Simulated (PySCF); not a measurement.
# B2F2H5P: a tour of settings

Aim: see how B2F2H5P (`FB(F)[BH2-][PH3+]`) answers to the choice of functional, basis, grid and SCF options.

Computed with PySCF 2.14.0, with density-fitted response routines of our own, on a single molecule, in the gas phase or a continuum. Atoms count from 0, in the outputs and in this text.

**1. Starting geometry**

10 atoms, charge 0, multiplicity 1; geometry from: GFN2-xTB.

Bonds of the start (Å): F0–B1 1.33, B1–F2 1.35, B1–B3 1.68, B3–P4 1.92, B3–H5 1.19, B3–H6 1.19, P4–H7 1.39, P4–H8 1.38, P4–H9 1.38.

**2. Nuclear shieldings: PBE0/pcSseg-1**

The job: settings as JSON, then the geometry in Å.

```
{"job": {"kind": "nmr", "xc": "PBE0", "basis": "pcSseg-1"}, "charge": 0, "multiplicity": 1}
F      2.909978    -0.313316    -0.088318
B      1.634094    -0.070336     0.184131
F      1.522644     0.486230     1.406765
B      0.278822    -0.365901    -0.770862
P     -1.250216     0.221771     0.234707
H      0.060709    -1.517550    -0.999000
H      0.228594     0.264539    -1.783962
H     -2.520366     0.109898    -0.307839
H     -1.334649     1.542413     0.638223
H     -1.520727    -0.353094     1.463627
```

With the program's defaults for keys left out, this is: GIAO PBE0/pcSseg-1 NMR shielding, non-relativistic, gas phase.

Launch:

```console
$ OMP_NUM_THREADS=1 python probes_run.py task.json out
```

The driver reads the jobs from task.json and runs them one after another.

The program printed:

```text
coarse grid: 9072 points
cycle   1  E = -593.2916344551  dE =  4.099e-01  |g| = 6.614e-01  |ddm| = 2.705e+00
cycle   2  E = -593.2604511947  dE =  3.118e-02  |g| = 8.546e-01  |ddm| = 1.314e+00
cycle   3  E = -593.3791522033  dE = -1.187e-01  |g| = 7.114e-02  |ddm| = 6.761e-01
cycle   4  E = -593.3804190728  dE = -1.267e-03  |g| = 2.253e-02  |ddm| = 1.012e-01
cycle   5  E = -593.3805518900  dE = -1.328e-04  |g| = 2.829e-03  |ddm| = 2.346e-02
cycle   6  E = -593.3805529783  dE = -1.088e-06  |g| = 1.726e-03  |ddm| = 3.409e-03
final grid: 84416 points
cycle   7  E = -593.4165168836  dE = -4.307e-05  |g| = 5.646e-03  |ddm| = 2.121e-02
cycle   8  E = -593.4165154638  dE =  1.420e-06  |g| = 6.679e-03  |ddm| = 1.009e-02
cycle   9  E = -593.4165231112  dE = -7.647e-06  |g| = 8.836e-04  |ddm| = 5.141e-03
cycle  10  E = -593.4165232419  dE = -1.307e-07  |g| = 1.700e-04  |ddm| = 7.750e-04
cycle  11  E = -593.4165232482  dE = -6.349e-09  |g| = 4.537e-05  |ddm| = 2.490e-04
cycle  12  E = -593.4165232486  dE = -3.733e-10  |g| = 1.580e-05  |ddm| = 4.599e-05
converged SCF energy = -593.4165232486

GIAO shielding tensors (ppm)
atom      isotropic    diamagn.    paramagn.     s11        s22        s33       span
  0 F      212.064     466.704    -254.640      9.403    280.730    346.060    336.657
  1 B       64.503     191.716    -127.213     18.293     78.723     96.493     78.201
  2 F      205.804     473.475    -267.671     -1.003    286.268    332.147    333.150
  3 B      158.983     195.240     -36.257    151.563    160.530    164.856     13.293
  4 P      481.970     967.860    -485.889    445.967    459.165    540.779     94.812
  5 H       30.836      29.263       1.573     26.824     29.895     35.790      8.967
  6 H       30.831      29.261       1.570     26.822     29.892     35.779      8.958
  7 H       27.921      29.191      -1.270     23.749     24.242     35.772     12.023
  8 H       27.917      29.798      -1.881     23.779     24.832     35.140     11.361
  9 H       27.924      29.798      -1.874     23.799     24.815     35.160     11.361
```

Run time: 5.9 s. Hardware: 1 thread of Intel Xeon 6975P-C, shared host; peak memory 0.51 GiB.

Shifts follow as δ = σ(reference) − σ, with reference shieldings (ppm) from runs at the same level and on the same kind of geometry: 1H TMS 31.72, 19F CFCl3 170.9, 31P H3PO4 318.4, 11B BF3·OEt2 100.1. The references are single molecules in the gas phase, so shifts against H2O, NH3, PH3, H3PO4 or CFCl3 are not on the usual liquid scales and can be off by tens of ppm. Atoms listed in one row are averaged.

```csv
atoms,environment,σ (ppm),δ (ppm)
"H7, H8, H9",hydrogen on a phosphorus bonded to B,27.92,3.80
"H5, H6","hydrogen on a boron bonded to B, P",30.83,0.88
"F0, F2",fluorine bonded to B,208.9,-38.0
B1,"boron bonded to B, 2 F",64.5,35.6
B3,"boron bonded to B, P, 2 H",159.0,-58.9
P4,"phosphorus bonded to B, 3 H",482.0,-163.6
```

Charges from the same density, by scheme (e):

```csv
atoms,Mulliken,IAO,Hirshfeld,ESP fit
"F0, F2",-0.31,-0.33,-0.16,-0.30
B1,0.73,0.64,0.23,0.60
B3,-0.64,-0.71,-0.17,-0.34
P4,0.11,0.61,0.32,0.41
```

Mayer bond orders: F0–B1 1.12, B1–F2 1.03, B1–B3 0.98, B3–P4 0.78.

**3. Excited states and response: PBE0/def2-SVPD**

The job, as its differences from that of step 2:

```diff
@@ -1,2 +1,2 @@
-{"job": {"kind": "nmr", "xc": "PBE0", "basis": "pcSseg-1"}, "charge": 0, "multiplicity": 1}
+{"job": {"kind": "uv", "xc": "PBE0", "basis": "def2-SVPD", "nstates": 6, "ntriplets": 2}, "charge": 0, "multiplicity": 1}
 F      2.909978    -0.313316    -0.088318
```

Level: TDDFT PBE0/def2-SVPD, vertical, gas phase, core orbitals frozen in the response.

The program printed:

```text
coarse grid: 9072 points
cycle   1  E = -593.0185335783  dE =  3.861e-01  |g| = 6.115e-01  |ddm| = 3.907e+00
cycle   2  E = -592.9858761324  dE =  3.266e-02  |g| = 7.949e-01  |ddm| = 1.793e+00
cycle   3  E = -593.1011271546  dE = -1.153e-01  |g| = 7.124e-02  |ddm| = 8.236e-01
cycle   4  E = -593.1024066899  dE = -1.280e-03  |g| = 2.087e-02  |ddm| = 1.204e-01
cycle   5  E = -593.1025363352  dE = -1.296e-04  |g| = 2.755e-03  |ddm| = 3.483e-02
cycle   6  E = -593.1025379750  dE = -1.640e-06  |g| = 8.360e-04  |ddm| = 5.797e-03
final grid: 84416 points
cycle   7  E = -593.1702761919  dE = -3.475e-05  |g| = 4.540e-03  |ddm| = 7.116e-02
cycle   8  E = -593.1702760704  dE =  1.215e-07  |g| = 4.820e-03  |ddm| = 1.574e-02
cycle   9  E = -593.1702817824  dE = -5.712e-06  |g| = 7.010e-04  |ddm| = 7.534e-03
cycle  10  E = -593.1702818618  dE = -7.937e-08  |g| = 1.669e-04  |ddm| = 9.390e-04
cycle  11  E = -593.1702818679  dE = -6.115e-09  |g| = 3.020e-05  |ddm| = 2.838e-04
cycle  12  E = -593.1702818682  dE = -2.847e-10  |g| = 7.979e-06  |ddm| = 6.294e-05
converged SCF energy = -593.1702818682

Static polarisability (au): isotropic 57.089, principal 47.863 54.558 68.847

Singlet excitations
state   eV       nm        f      main configurations
  1   7.1725    172.9   0.01534   H->L+1 0.93
  2   7.3397    168.9   0.00394   H->L 0.97
  3   7.5347    164.6   0.01314   H->L+3 0.91
  4   7.6188    162.7   0.03564   H->L+2 0.85, H-1->L+1 0.09
  5   7.7700    159.6   0.04330   H->L+4 0.92
  6   7.9792    155.4   0.00399   H-1->L 0.96

Triplet excitations (Tamm-Dancoff, eV): 6.0313 7.0312
```

Wall time 7.7 s (1 thread of Intel Xeon 6975P-C, shared host); peak memory 0.63 GiB.

The orbitals next to the gap, with their largest atomic shares:

```csv
orbital,eV,atoms
HOMO−3,-11.31,"F2 46 %, F0 43 %"
HOMO−2,-9.60,"B3 31 %, P4 30 %, H6 9 %"
HOMO−1,-9.12,"B3 41 %, H5 20 %, H6 20 %"
HOMO,-8.44,"B3 35 %, B1 24 %, F2 12 %"
LUMO,-0.01,"P4 27 %, B3 15 %, H9 15 %"
LUMO+1,0.14,"P4 31 %, B1 16 %, B3 14 %"
LUMO+2,0.34,"P4 44 %, H7 24 %, B3 7 %"
```

With each of the 6 states as a Gaussian band of 0.4 eV half-width at 1/e, the curve within the window shown has maxima at 162 nm (ε 3,800) L/(mol cm). Beyond the last state computed it falls off for lack of states. The curve at chosen wavelengths:

```tsv
nm	ε (L/mol/cm)
150	551
152	1035
153	1348
155	2073
156	2454
158	3158
159	3440
161	3791
162	3845
164	3722
165	3563
167	3119
168	2861
170	2333
171	2080
173	1619
174	1415
176	1060
177	909
179	653
180	547
182	373
183	304
185	195
186	154
188	93
```

Ground-state properties from the same run:

```csv
property,computed
dipole moment (D),4.95
polarisability (Å³),8.46
HOMO–LUMO gap (eV),8.43
−ε(HOMO) (eV),8.44
```

**4. Excited states and response: B3LYP/def2-SVPD in tetrahydrofuran**

The job, as its differences from that of step 3:

```diff
@@ -1,2 +1,2 @@
-{"job": {"kind": "uv", "xc": "PBE0", "basis": "def2-SVPD", "nstates": 6, "ntriplets": 2}, "charge": 0, "multiplicity": 1}
+{"job": {"kind": "uv", "xc": "B3LYP", "basis": "def2-SVPD", "solvent": "tetrahydrofuran", "nstates": 6, "ntriplets": 5, "tda": false, "scf": {"guess": "vsap"}}, "charge": 0, "multiplicity": 1}
 F      2.909978    -0.313316    -0.088318
```

Method: TDDFT B3LYP/def2-SVPD, vertical, IEF-PCM tetrahydrofuran (non-equilibrium linear response), core orbitals frozen in the response.

The program printed:

```text
final grid: 84416 points
cycle   1  E = -590.8812113221  dE =  1.473e+00  |g| = 2.170e+00  |ddm| = 5.775e+01
cycle   2  E = -586.7140961531  dE =  4.167e+00  |g| = 5.387e+00  |ddm| = 5.703e+01
cycle   3  E = -593.0914761407  dE = -6.377e+00  |g| = 1.267e+00  |ddm| = 9.834e+00
cycle   4  E = -593.5052918915  dE = -4.138e-01  |g| = 7.153e-01  |ddm| = 2.554e+00
cycle   5  E = -593.5922723453  dE = -8.698e-02  |g| = 1.851e-01  |ddm| = 5.995e-01
cycle   6  E = -593.6006837101  dE = -8.411e-03  |g| = 1.156e-01  |ddm| = 2.992e-01
cycle   7  E = -593.6029651330  dE = -2.281e-03  |g| = 1.646e-02  |ddm| = 1.292e-01
cycle   8  E = -593.6030140578  dE = -4.892e-05  |g| = 4.004e-03  |ddm| = 3.447e-02
cycle   9  E = -593.6030191067  dE = -5.049e-06  |g| = 6.447e-04  |ddm| = 1.015e-02
cycle  10  E = -593.6030192349  dE = -1.282e-07  |g| = 8.381e-05  |ddm| = 1.490e-03
cycle  11  E = -593.6030192370  dE = -2.129e-09  |g| = 1.940e-05  |ddm| = 1.984e-04
cycle  12  E = -593.6030192371  dE = -9.254e-11  |g| = 6.687e-06  |ddm| = 6.112e-05
converged SCF energy = -593.6030192371

Static polarisability (au): isotropic 72.244, principal 62.342 69.722 84.668

Singlet excitations
state   eV       nm        f      main configurations
  1   7.0898    174.9   0.03704   H->L 0.97
  2   7.4657    166.1   0.04238   H->L+1 0.99
  3   7.7800    159.4   0.09842   H->L+2 0.69, H-1->L 0.24
  4   7.8498    157.9   0.00427   H->L+3 0.95
  5   7.8622    157.7   0.01104   H-1->L 0.56, H->L+2 0.28, H->L+4 0.09
  6   7.9719    155.5   0.00136   H-2->L 0.95

Triplet excitations (Tamm-Dancoff, eV): 5.9715 7.2498 7.3504 7.4267 7.6589
```

It took 10 s on 1 thread of Intel Xeon 6975P-C, shared host; peak memory 0.66 GiB.

This run: HOMO -8.19 eV, LUMO 0.03 eV; lowest singlet 7.09 eV.

(Part 1 of 2 ends here.)
